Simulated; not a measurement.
# P2O5: the cost of one run

Computed with an electronic-structure code (DFT PBE, scalar-relativistic, plane waves, PAW, unless a step's input says otherwise).

## Step 1: Starting point

Symmetry: I4/mmm, No. 139, tetragonal system. Conventional cell: a = 4.534 Å, b = 4.534 Å, c = 7.812 Å, α = 90.00°, β = 90.00°, γ = 90.00°. Around P (site symmetry 4mm) lie 5 O at 1.63 to 1.64 Å. Around O (site symmetry 2/m) lie 2 P at 1.64 Å. Around O (site symmetry 4/mmm) lie 2 P at 1.63 Å.

As a file:

```xyz
7
Lattice="-2.2672 2.2672 3.9059 2.2672 -2.2672 3.9059 2.2672 2.2672 -3.9059" Properties=species:S:1:pos:R:3 pbc="T T T"
P     0.0000    0.0000    2.2803
P     0.0000    0.0000    5.5314
O     1.1336    1.1336   -1.9529
O    -1.1336    1.1336    1.9529
O     1.1336   -1.1336    1.9529
O     1.1336    1.1336    1.9529
O     0.0000    0.0000    3.9059
```

The cell is invented: 5-connected net, bridging atoms on its edges (I4/mmm, No. 139). Its size is a rough estimate.

## Step 2: The guess as it stands, on a coarse mesh

Input file input.yaml:

```yaml
crystal:
  lattice:
    - [-2.26724883, 2.26724883, 3.90587159]
    - [2.26724883, -2.26724883, 3.90587159]
    - [2.26724883, 2.26724883, -3.90587159]
  atoms:
    - { symbol: P, position: [0.29190758, 0.29190758, 0.0] }
    - { symbol: P, position: [0.70809242, 0.70809242, 0.0] }
    - { symbol: O, position: [0.0, 0.0, 0.5] }
    - { symbol: O, position: [0.5, 0.0, 0.0] }
    - { symbol: O, position: [0.0, 0.5, 0.0] }
    - { symbol: O, position: [0.5, 0.5, 0.5] }
    - { symbol: O, position: [0.5, 0.5, 0.0] }
basis:
  ecutwfc: 420
kpoints:
  mp_grid: { grid: [6, 6, 6] }
hamiltonian:
  xc: pbe
scf:
  occupations: { method: gaussian, width: 0.1 }
  lower_state_search: "off"
output:
  forces: true
  stress: true
  eigenvalues: true
```

The run is started by

```sh
$ dft run input.yaml --threads 1 --pin off --max-ram 2560MiB --backend cpu --events-out ev --progress --plain --runs-dir out
```

What time and memory should one allow on 1 thread of Arm Neoverse V1, shared host?

About 4.7 s, with a peak of 0.34 GiB.
